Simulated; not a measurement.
# EuCuO2 (NaFeO2 type): one cell under locks on the spin (series 3), part 2 of 4

Task: run EuCuO2 (NaFeO2 type) at one cell with the spin set up in several ways. Cell and atoms stay fixed. This structure was made by substitution into a known type, so it needn't be the compound's stable form.

DFT PBEsol+U (U_eff = 2 eV on Eu f), plane waves, PAW, no spin–orbit coupling unless a run says so. Earlier steps stand in the parts before.

**3. Ferromagnetic start, free, default search**

input.yaml

```yaml
crystal:
  lattice:
    - [1.72837404, 0.99787722, 6.27465731]
    - [-1.72837404, 0.99787722, 6.27465731]
    - [0.0, -3.99150888, 12.54931462]
  atoms:
    - { symbol: Cu, position: [0.5, 0.5, 0.25] }
    - { symbol: Eu, position: [0.0, 0.0, 0.0], spin: 6.0 }
    - { symbol: O, position: [0.2667, 0.2667, 0.13335] }
    - { symbol: O, position: [0.7333, 0.7333, 0.36665] }
    - { symbol: Cu, position: [0.5, 0.5, 0.75] }
    - { symbol: Eu, position: [0.0, 0.0, 0.5], spin: 6.0 }
    - { symbol: O, position: [0.2667, 0.2667, 0.63335] }
    - { symbol: O, position: [0.7333, 0.7333, 0.86665] }
basis:
  ecutwfc: 420
  ecutrho_ratio: 4
kpoints:
  mp_grid: { grid: [6, 6, 3] }
hamiltonian:
  xc: pbesol
  hubbard:
    sites: [{ site: 1, l: f, u_eff: 2.0 }, { site: 5, l: f, u_eff: 2.0 }]
scf:
  occupations: { method: gaussian, width: 0.05 }
output:
  forces: true
  stress: true
  eigenvalues: true
  populations: true
  hubbard: { sites: [{ site: 1, l: f }, { site: 5, l: f }] }
magnetization:
  spin_polarized: true
```

Launch:

```console
$ dft run input.yaml --threads 8 --pin off --max-ram 12288MiB --backend cpu --events-out ev --progress --plain --runs-dir out
```

Output:

```text
Warning: RAYON_NUM_THREADS=8 ignored (pool sized by the plan → 8); use --threads N
basis.fft_grid_basis auto: the FFT boxes are laid along the combinations [[1, -1, 0], [0, 1, 0], [-1, -1, 1]] of the cell's own vectors, 3.457, 6.584 and 5.987 Å long. The dense box has 24×45×45 points. Along the cell's own vectors, as sized, it would have 45×45×90, 3.75 times as many. Of the 8 symmetry operations that the crystal satisfies within crystal.symmetry.tolerance (time reversal apart; of a slab, those that keep its plane) the dense box along the cell's own vectors carries 8, and the one as laid loses 6 of those. basis.fft_grid_basis: typed keeps the cell's own vectors: state it where this run's energies or levels are differenced outside the engine with another run's, or held beside a run that keeps those vectors.
Cu: projections on atomic orbitals take those of the free atom [Ne] 3s2 3p6 3d10 4s1, of charge +0.00 (hamiltonian.pseudopotentials.projection_atoms); the dataset's partial waves leave at most 2.0e-6 of an orbital's norm unspanned inside its sphere
Eu: projections on atomic orbitals take those of the free atom [Kr 4d10] 4f7 5s2 5p6 5d0 6s2, of charge +0.00 (hamiltonian.pseudopotentials.projection_atoms); the dataset's partial waves leave at most 1.0e-3 of an orbital's norm unspanned inside its sphere
O: projections on atomic orbitals take those of the free atom [He] 2s2 2p4, of charge +0.00 (hamiltonian.pseudopotentials.projection_atoms); the dataset's partial waves leave at most 1.9e-8 of an orbital's norm unspanned inside its sphere
Engine: dft, x86_64-unknown-linux-gnu
Pseudopotentials: kind: paw
Pseudopotential: Cu, paw, valence charge 19, recommended cutoff 420 eV (normal), Cu.paw
Pseudopotential: Eu, paw, valence charge 17, recommended cutoff 420 eV (normal), Eu.paw
Pseudopotential: O, paw, valence charge 6, recommended cutoff 420 eV (normal), O.paw
Functional definition: PBEsol
  exchange = pbesol_x
  correlation = pbesol_c
Crystal: 8 atoms, lattice volume = 129.863 Å³
Basis set: ecut = 420 eV, 2509 PW (Γ), FFT grids on a1−a2, a2, −a1−a2+a3, exchange–correlation on 48×90×90 points (8 copies of the dense FFT grid, shifted against one another)
Bands: 68, of which v1, the nominal top of the filled ones, is band 48 counted from 1 (47 counted from 0)
Symmetry: 8 space group operations
Space group: R-3m (ITA 166), of the structure as read, at distance tolerance 5.1e-5 Å
Magnetic group: BNS 166.97 (UNI 1327), of the structure as read, at distance tolerance 5.1e-5 Å
k-points: 34 of 108
Non-local potential: Cu, projectors of the file, l = 0: 3, l = 1: 2, l = 2: 3, l = 3: 1
Non-local potential: Eu, projectors of the file, l = 0: 3, l = 1: 2, l = 2: 2, l = 3: 3
Non-local potential: O, projectors of the file, l = 0: 2, l = 1: 2, l = 2: 1
PAW form: soft (Blöchl's): semilocal exchange-correlation on the pseudo side does not see the compensation charge
PAW frozen core: Cu, regenerated for the run's functional, and the local potential with it (the file was generated under x = pbe(κ = 0.804, μ = 0.2195149727645171), c = pbe(β = 0.06672455060314922))
PAW frozen core: Eu, regenerated for the run's functional, and the local potential with it (the file was generated under x = pbe(κ = 0.804, μ = 0.2195149727645171), c = pbe(β = 0.06672455060314922))
PAW frozen core: O, regenerated for the run's functional, and the local potential with it (the file was generated under x = pbe(κ = 0.804, μ = 0.2195149727645171), c = pbe(β = 0.06672455060314922))
PAW one-centre angular grid: Cu, 590 points (default); XC on 64 Gauss nodes
PAW one-centre angular grid: Eu, 590 points (default); XC on 64 Gauss nodes
PAW one-centre angular grid: O, 110 points (default); XC on 64 Gauss nodes
Initial density: superposition of atomic densities (chi_scale 0.1, normalization cell, long waves kept whole (reshape's long-wave potential 1.19 eV rms))
Initial wavefunctions: pseudopotential atomic-orbital guess
Functional: x = pbesol(κ = 0.804, μ = 0.12345679012345678), c = pbesol(β = 0.046)
SCF iter   1: F=—  HF=-32758.057766 eV  |F-HF|=—  |Δ(HF+E_count)|=         —  Δρ=7.87e-2 (↑7.87e-2 ↓7.02e-2)  dr2=3.13e1  dr2_m=2.94e-1  M=11.984 μB ∫|m|=12.085 μB  β_m=0.30  ethr=3.10e-3  ⟨swp⟩=4.7  Hψ=15715  notcnv=0  defer=80
preconditioner: auto → Resta (q_TF=auto, 2.594 Å⁻¹)  ε∞=5.7  [insulator: Δε(μ)=0.153 eV  Ē_g=13.066 eV  σ=0.050 eV  W_gap=0.75  n_scr=40 (ndim 8)  ℏωp=28.4 eV  f_vac=0.000  D(μ)=0.08/eV (n_scr^D=0)  ε∞_Penn≈5.7]
spin=Collinear: Resta preconditioning applied to the charge; magnetization (m = ρ↑ − ρ↓) channel mixes plain (no charge-response kernel on spin).
SCF iter   2: F=—  HF=-32751.817187 eV  |F-HF|=—  |Δ(HF+E_count)|=    6.24e0  Δρ=3.27e-2 (↑3.27e-2 ↓2.88e-2)  dr2=9.16e0  dr2_m=8.16e-2  M=12.000 μB ∫|m|=12.134 μB  β_m=0.39  ethr=3.10e-3  ⟨swp⟩=2.6  Hψ=10499  notcnv=0
preconditioner: auto → Kerker (q_TF=auto, 2.594 Å⁻¹)  [metal: Δε(μ)=0.005 eV  Ē_g=11.283 eV  σ=0.050 eV  W_gap=0.05  n_scr=40 (ndim 8)  ℏωp=28.4 eV  f_vac=0.000  D(μ)=18.25/eV (n_scr^D=294)]
spin=Collinear: Kerker preconditioning applied to the charge; magnetization (m = ρ↑ − ρ↓) channel mixes plain (no charge-response kernel on spin).
SCF iter   3: F=—  HF=-32749.771188 eV  |F-HF|=—  |Δ(HF+E_count)|=    2.05e0  Δρ=1.54e-2 (↑1.54e-2 ↓1.47e-2)  dr2=2.98e0  dr2_m=1.41e-2  M=12.000 μB ∫|m|=12.188 μB  β_m=0.46  ethr=3.10e-3  ⟨swp⟩=3.1  Hψ=8498  notcnv=0
SCF iter   4: F=—  HF=-32749.109062 eV  |F-HF|=—  |Δ(HF+E_count)|=   6.62e-1  Δρ=1.08e-2 (↑1.08e-2 ↓9.74e-3)  dr2=4.80e-1  dr2_m=2.67e-3  M=12.003 μB ∫|m|=12.285 μB  β_m=0.73  ethr=3.10e-3  ⟨swp⟩=3.2  Hψ=8080  notcnv=0
SCF iter   5: F=—  HF=-32749.255043 eV  |F-HF|=—  |Δ(HF+E_count)|=   1.46e-1  Δρ=7.76e-3 (↑7.76e-3 ↓5.69e-3)  dr2=2.67e-1  dr2_m=7.89e-3  M=12.000 μB ∫|m|=12.413 μB  β_m=0.66  ethr=5.00e-4  ⟨swp⟩=2.9  Hψ=7794  notcnv=0
SCF iter   6: F=—  HF=-32749.248736 eV  |F-HF|=—  |Δ(HF+E_count)|=   6.31e-3  Δρ=3.15e-3 (↑3.15e-3 ↓2.84e-3)  dr2=3.58e-2  dr2_m=3.85e-3  M=12.000 μB ∫|m|=12.529 μB  β_m=0.83  ethr=2.78e-4  ⟨swp⟩=3.4  Hψ=8533  notcnv=0
SCF iter   7: F=—  HF=-32749.336312 eV  |F-HF|=—  |Δ(HF+E_count)|=   8.76e-2  Δρ=4.24e-3 (↑4.24e-3 ↓5.50e-4)  dr2=3.38e-2  dr2_m=4.52e-3  M=12.000 μB ∫|m|=12.750 μB  β_m=0.92  ethr=3.73e-5  ⟨swp⟩=2.1  Hψ=9332  notcnv=0
SCF iter   8: F=—  HF=-32749.343962 eV  |F-HF|=—  |Δ(HF+E_count)|=   7.65e-3  Δρ=2.42e-3 (↑2.42e-3 ↓6.04e-4)  dr2=7.47e-3  dr2_m=1.77e-3  M=12.000 μB ∫|m|=12.772 μB  β_m=0.82  ethr=3.52e-5  ⟨swp⟩=3.2  Hψ=9956  notcnv=0
SCF iter   9: F=—  HF=-32749.350867 eV  |F-HF|=—  |Δ(HF+E_count)|=   6.90e-3  Δρ=8.25e-4 (↑8.25e-4 ↓3.44e-4)  dr2=1.10e-3  dr2_m=2.81e-4  M=12.000 μB ∫|m|=12.802 μB  β_m=0.80  ethr=7.78e-6  ⟨swp⟩=2.1  Hψ=8223  notcnv=0
SCF iter  10: F=—  HF=-32749.361387 eV  |F-HF|=—  |Δ(HF+E_count)|=   1.05e-2  Δρ=1.61e-3 (↑1.61e-3 ↓3.74e-4)  dr2=4.18e-3  dr2_m=6.25e-4  M=12.000 μB ∫|m|=12.844 μB  β_m=0.62  ethr=1.14e-6  ⟨swp⟩=2.1  Hψ=7936  notcnv=0  recentre
[... 2 lines left out ...]
Initial density: handed on by an earlier stage of this run
[... 1 line left out ...]
iteration 1: the SCF starts in the orbital order of the open f shells that the search before it chose, by its bands or by converging an SCF in each of two, with that order's moments; no other order was found more than 0.2 meV higher (one found slightly lower counts as degenerate)
preconditioner: auto → Resta (q_TF=auto, 2.594 Å⁻¹)  ε∞=7.8  [insulator: Δε(μ)=0.096 eV  Ē_g=10.896 eV  σ=0.050 eV  W_gap=0.61  n_scr=40 (ndim 8)  ℏωp=28.4 eV  f_vac=0.020  D(μ)=0.16/eV (n_scr^D=0)  ε∞_Penn≈7.8]
spin=Collinear: Resta preconditioning applied to the charge; magnetization (m = ρ↑ − ρ↓) channel mixes plain (no charge-response kernel on spin).
[... 1 line left out ...]
preconditioner: auto → Kerker (q_TF=auto, 2.594 Å⁻¹)  [metal: Δε(μ)=0.028 eV  Ē_g=11.264 eV  σ=0.050 eV  W_gap=0.31  n_scr=40 (ndim 8)  ℏωp=28.4 eV  f_vac=0.020  D(μ)=1.09/eV (n_scr^D=4)]
spin=Collinear: Kerker preconditioning applied to the charge; magnetization (m = ρ↑ − ρ↓) channel mixes plain (no charge-response kernel on spin).
[... 6 lines left out ...]
SCF iter   9: F=—  HF=-32749.723923 eV  |F-HF|=—  |Δ(HF+E_count)|=   1.48e-3  Δρ=1.74e-4 (↑1.74e-4 ↓1.03e-4)  dr2=5.99e-5  dr2_m=1.38e-5  M=12.000 μB ∫|m|=13.163 μB  β_m=0.92  ethr=1.04e-6  ⟨swp⟩=2.0  Hψ=7647  notcnv=0  defer=872
SCF iter  10: F=—  HF=-32749.723914 eV  |F-HF|=—  |Δ(HF+E_count)|=         —  Δρ=1.46e-4 (↑1.46e-4 ↓7.44e-5)  dr2=4.17e-5  dr2_m=2.68e-6  M=12.000 μB ∫|m|=13.168 μB  β_m=0.92  ethr=6.24e-8  ⟨swp⟩=2.0  Hψ=7348  notcnv=0  defer=872
Mixer restart at iter 10: flushing history
SCF iter  11: F=—  HF=-32749.723937 eV  |F-HF|=—  |Δ(HF+E_count)|=   2.28e-5  Δρ=1.95e-4 (↑1.95e-4 ↓1.05e-4)  dr2=7.00e-5  dr2_m=3.31e-6  M=12.000 μB ∫|m|=13.167 μB  β_m=0.69  ethr=4.35e-8  ⟨swp⟩=2.0  Hψ=7892  notcnv=0  defer=872
SCF iter  12: F=—  HF=-32749.723917 eV  |F-HF|=—  |Δ(HF+E_count)|=   1.98e-5  Δρ=1.12e-4 (↑1.12e-4 ↓6.46e-5)  dr2=2.81e-5  dr2_m=8.87e-7  M=12.000 μB ∫|m|=13.169 μB  β_m=0.59  ethr=4.35e-8  ⟨swp⟩=2.0  Hψ=7892  notcnv=0  defer=872
SCF iter  13: F=—  HF=-32749.723913 eV  |F-HF|=—  |Δ(HF+E_count)|=   4.25e-6  Δρ=1.63e-5 (↑1.63e-5 ↓1.41e-5)  dr2=1.25e-6  dr2_m=2.46e-8  M=12.000 μB ∫|m|=13.168 μB  β_m=0.67  ethr=2.93e-8  ⟨swp⟩=2.0  Hψ=5354  notcnv=0  defer=872
SCF iter  14: F=—  HF=-32749.723913 eV  |F-HF|=—  |Δ(HF+E_count)|=   4.25e-7  Δρ=1.42e-5 (↑1.42e-5 ↓5.79e-6)  dr2=5.71e-7  dr2_m=4.53e-8  M=12.000 μB ∫|m|=13.168 μB  β_m=0.78  ethr=1.31e-9  ⟨swp⟩=2.0  Hψ=5706  notcnv=0  defer=872
SCF iter  15: F=—  HF=-32749.723913 eV  |F-HF|=—  |Δ(HF+E_count)|=   2.51e-7  Δρ=5.71e-6 (↑5.71e-6 ↓4.24e-6)  dr2=2.19e-7  dr2_m=2.26e-9  M=12.000 μB ∫|m|=13.168 μB  β_m=0.76  ethr=5.95e-10  ⟨swp⟩=2.5  Hψ=7142  notcnv=0  defer=872
SCF iter  16: F=—  HF=-32749.723913 eV  |F-HF|=—  |Δ(HF+E_count)|=   2.02e-8  Δρ=5.07e-6 (↑5.07e-6 ↓2.60e-6)  dr2=1.21e-7  dr2_m=3.12e-9  M=12.000 μB ∫|m|=13.168 μB  β_m=0.69  ethr=2.28e-10  ⟨swp⟩=2.2  Hψ=5999  notcnv=0  defer=872
SCF iter  17: F=-32749.723913 eV  HF=-32749.723913 eV  |F-HF|=2.57e-8  |Δ(HF+E_count)|=   4.78e-8  Δρ=1.93e-6 (↑1.93e-6 ↓1.72e-6)  dr2=3.52e-8  dr2_m=2.55e-10  M=12.000 μB ∫|m|=13.168 μB  ethr=1.04e-10  ⟨swp⟩=9.4  Hψ=21559  notcnv=0
SCF 1 converged in 17 iterations: F = -32749.723913 eV  dr2 = 3.52e-8
SCF converged after 29 iterations (12 of them in the search for the orbital order of the open f shells)
Magnetization: 11.9998 μB (53.9999 up, 42.0001 down)
Absolute magnetization: 13.1678 μB (∫|ρ↑−ρ↓|, with the PAW one-centre terms)
Spin contamination: 0.3365 ħ² per cell (⟨S²⟩ above its minimum at these occupations)
Per-site moments (μB) at R_I (Å): [(-0.08458580354714444, 1.1318460034339237), (6.033135094259489, 0.9723382139380876), (-0.09771205456591593, 0.9723382139380876), (-0.09771205456591613, 0.9723382139380873), (-0.0845858035471447, 1.131846003433923), (6.033135094259484, 0.9723382139380873), (-0.09771205456591597, 0.9723382139380881), (-0.09771205456591646, 0.9723382139380881)]
Free energy (F): -32749.723913 eV
Harris-Foulkes:  -32749.723913 eV  (|F-HF|=2.57e-8)
Internal energy: -32749.722707 eV  (E = F + TS)
E sigma→0 (E₀):  -32749.723310 eV
Entropy (-TS):   -0.001206 eV (-0.151 meV/atom)
Fermi energy:    8.930554 eV
--- Per-component energies (eV) ---
  E_band       = -999.151426
  E_kinetic    = 2020.335618
  E_local      = -15043.943768  (includes V_loc(G=0)·N_el)
  E_nonlocal   = 1904.765541
  E_hartree    = 6328.874607
  E_xc         = -825.467999
  E_vxc        = -1013.904723  (∫ρ·V_xc dr)
  E_hubbard    = 0.644398  (on-site DFT+U / exact-exchange correction)
  E_vhub       = -11.357332  (the Hubbard potential's part of the band-sum identity)
  E_paw        = -16438.879392  (= ΣΔE_a)
  E_vpaw       = -1512.804001  (= ΣTr[D̂ρ^β])
  E_aug_tail   = 0.009900  (compensation charges beyond the density's cutoff)
  E_ewald      = -10697.788832
  E_core_change = 1.727218  (= ΣΔE_core)
  E_smearing   = -0.001206  (= −TS)
  E_closure    = -0.000000  (closes the sum)
  Σ components = -32749.723913   (vs F -32749.723913, Δ=0.00e0)
--- Forces (eV/Å), atoms counted from 1 ---
  atom   1  Cu     0.00000000     0.00000000     0.00000000
  atom   2  Eu     0.00000000     0.00000000    -0.00000000
  atom   3  O      0.00000000     0.00000138    -0.05206260
  atom   4  O      0.00000000    -0.00000138     0.05206260
  atom   5  Cu     0.00000000     0.00000000     0.00000000
  atom   6  Eu     0.00000000     0.00000000    -0.00000000
  atom   7  O      0.00000000     0.00000138    -0.05206260
  atom   8  O      0.00000000    -0.00000138     0.05206260
  max |Σ_I F_I| component: 1.39e-17 eV/Å
--- Stress (GPa, compression-positive) ---
       -4.851156      -0.000000      -0.000000
       -0.000000      -4.851147      -0.000005
       -0.000000      -0.000005     -20.774092
  P = ⅓ Tr σ = -10.1588 GPa (-101.588 kbar)
--- Band table (eV; the first three rows and the last of 68) ---
  k-point 0 ↑: bands = ["-101.2203", "-101.2202", "-58.8214", "-58.8204", "-58.8200", "-58.8200", "-58.7727", "-58.7726", "-31.7275", "-31.6147", "-11.6970", "-11.0786", "-10.1910", "-10.1372", "-9.8694", "-9.8694", "-7.7868", "-7.6831", "-6.2627", "-6.1481", "4.3813", "5.0867", "5.9788", "5.9915", "5.9915", "6.0150", "6.2618", "6.4048", "6.4048", "6.4732", "6.4886", "6.5940", "7.0516", "7.1982", "7.2114", "7.3149", "7.3332", "7.3332", "7.3820", "7.4285", "7.6286", "7.8918", "7.9435", "7.9966", "8.1398", "8.1398", "8.3866", "8.3866", "8.4101", "8.4446", "8.6649", "8.6649", "8.7575", "8.8264", "8.9252", "9.0599", "9.3969", "12.1641", "12.2494", "13.0890", "14.0760", "14.0760", "14.3064", "14.5502", "15.4857", "16.2650", "16.6581", "17.5983"]
  k-point 1 ↑: bands = ["-101.2203", "-101.2203", "-58.8211", "-58.8204", "-58.8203", "-58.8201", "-58.7727", "-58.7727", "-31.6998", "-31.6434", "-11.3634", "-10.9228", "-10.4806", "-10.4658", "-10.0719", "-9.9380", "-7.3232", "-7.2704", "-6.5126", "-6.3940", "4.7576", "5.2436", "5.4102", "5.8116", "6.0469", "6.0629", "6.1883", "6.2508", "6.4373", "6.4755", "6.7800", "6.7882", "7.1295", "7.2162", "7.2969", "7.3077", "7.3543", "7.3580", "7.3635", "7.4408", "7.6245", "7.9028", "7.9436", "8.0069", "8.0372", "8.1492", "8.1585", "8.2752", "8.3413", "8.3502", "8.4776", "8.5566", "8.6486", "8.7452", "9.2095", "9.4151", "9.8533", "10.7933", "12.6373", "13.3873", "14.2985", "14.5485", "14.5948", "14.8365", "15.7437", "15.8330", "16.2224", "16.7855"]
  k-point 2 ↑: bands = ["-101.2203", "-101.2203", "-58.8213", "-58.8206", "-58.8204", "-58.8201", "-58.7727", "-58.7726", "-31.6998", "-31.6152", "-11.4889", "-10.9228", "-10.5370", "-10.4806", "-10.1874", "-9.9380", "-7.2704", "-7.2549", "-6.5126", "-6.4003", "4.7576", "5.4283", "5.5270", "5.8116", "6.0469", "6.0629", "6.1206", "6.2876", "6.4373", "6.5295", "6.7800", "6.7944", "7.1002", "7.2162", "7.2587", "7.3077", "7.3543", "7.3635", "7.3884", "7.4845", "7.6315", "7.6625", "7.9028", "8.0372", "8.1009", "8.1492", "8.1585", "8.2752", "8.3230", "8.4380", "8.4776", "8.5577", "8.6486", "8.7168", "9.1032", "9.4151", "9.8533", "11.6567", "12.9387", "13.3873", "13.7016", "14.2985", "14.5948", "14.8365", "15.3856", "15.6498", "16.7855", "17.0139"]
  k-point 33 ↓: bands = ["-101.3264", "-101.3264", "-58.9244", "-58.9237", "-58.9236", "-58.9234", "-58.8766", "-58.8766", "-28.9870", "-28.9142", "-10.1170", "-9.6895", "-9.0562", "-8.9800", "-8.0693", "-7.9059", "-6.9682", "-6.7525", "-5.8649", "-5.7785", "4.9938", "5.0623", "5.6589", "5.8915", "6.1867", "6.2141", "6.3163", "6.4983", "6.8776", "6.9762", "7.1294", "7.2488", "7.8632", "7.9825", "8.1119", "8.1488", "8.2630", "8.2637", "8.3402", "8.4052", "8.4283", "8.5572", "10.1507", "10.7849", "12.9761", "13.1885", "13.1968", "13.4059", "13.5971", "13.5977", "13.6191", "13.7502", "13.8451", "13.8781", "13.9005", "13.9147", "13.9731", "14.0186", "14.0530", "14.0783", "14.4750", "14.8795", "15.1560", "15.3056", "15.6300", "16.7195", "17.0025", "18.0048"]
Occupation matrices written to <dir>
--- Löwdin populations: 8 sites ---
  site symbol       q [e]    m [muB]
     0     Cu     18.2669    -0.0730
     1     Eu     16.4044     6.2605
     2      O      6.5874    -0.1081
     3      O      6.5874    -0.1081
     4     Cu     18.2669    -0.0730
     5     Eu     16.4044     6.2605
     6      O      6.5874    -0.1081
     7      O      6.5874    -0.1081
  spilling = 0.003208 (of n_electrons = 96.000000)
--- Occupation matrices: 2 shells (run DFT+U table (all-electron-ortho-atomic); ε = 1.98e-4) ---
  Eu1 f_4F: site group D3d (-3m); on the run's cell C2h (2/m)
  Eu1 f_4F up     Tr n = 6.2357  λ = 0.274 0.991 0.991 0.994 0.994 0.996 0.996  [z3 0.52 (T1u 0.99) A2u(1.00)/Bu(1.00) | 2× xyz 0.50 (T1u 0.87) Eu(1.00)/Au(0.50) | 2× xz2 0.50 (T2u 0.87) Eu(1.00)/Au(0.50) | 2× x(x2-3y2) 0.50 (T2u 0.50) A1u(0.50)/Au(0.50)]
  Eu1 f_4F dn     Tr n = 0.0873  λ = 0.001 0.008 0.008 0.010 0.018 0.018 0.026  [z3 0.59 (A2u 1.00) A2u(1.00)/Bu(1.00) | 2× yz2 0.43 (T2u 1.00) Eu(1.00)/Au(0.50) | x(x2-3y2) 1.00 (T2u 1.00) A1u(1.00)/Au(1.00) | 2× z(x2-y2) 0.43 (T1u 1.00) Eu(1.00)/Au(0.50) | y(3x2-y2) 0.59 (T1u 1.00) A2u(1.00)/Bu(1.00)]
  Eu5 f_4F: site group D3d (-3m); on the run's cell C2h (2/m)
  Eu5 f_4F up     Tr n = 6.2357  λ = 0.274 0.991 0.991 0.994 0.994 0.996 0.996  [z3 0.52 (T1u 0.99) A2u(1.00)/Bu(1.00) | 2× xyz 0.50 (T1u 0.87) Eu(1.00)/Au(0.50) | 2× xz2 0.50 (T2u 0.87) Eu(1.00)/Au(0.50) | 2× x(x2-3y2) 0.50 (T2u 0.50) A1u(0.50)/Au(0.50)]
  Eu5 f_4F dn     Tr n = 0.0873  λ = 0.001 0.008 0.008 0.010 0.018 0.018 0.026  [z3 0.59 (A2u 1.00) A2u(1.00)/Bu(1.00) | 2× yz2 0.43 (T2u 1.00) Eu(1.00)/Au(0.50) | x(x2-3y2) 1.00 (T2u 1.00) A1u(1.00)/Au(1.00) | 2× z(x2-y2) 0.43 (T1u 1.00) Eu(1.00)/Au(0.50) | y(3x2-y2) 0.59 (T1u 1.00) A2u(1.00)/Bu(1.00)]
  Tr n, λ and their labels are of the run-group-symmetrised matrices; stabiliser: 8 of 16 elements of G0×{1,Θ} (closed), max defect 3.0e-15 at τ = 4.2e-5
```

Run time: 18 s. Hardware: 8 threads of AMD EPYC 9R45 (Zen 5), shared host; peak memory 1.1 GiB.

It ends with no gap, pressure -10.2 GPa, moments in spheres Cu -0.08; Eu 6.03; O -0.10 μB, largest force component 0.05 eV/Å, 8 symmetry operations imposed.

How the shells are filled (orbitals counted by the eigenvalues of the occupation matrices):

| shell | channel | electrons | over 0.8 | 0.2 to 0.8 | under 0.2 |
| --- | --- | --- | --- | --- | --- |
| Eu 4f (atom 2) | up | 6.24 | 6 | 1 | 0 |
| Eu 4f (atom 2) | down | 0.09 | 0 | 0 | 7 |

(Continued in part 3 of 4.)
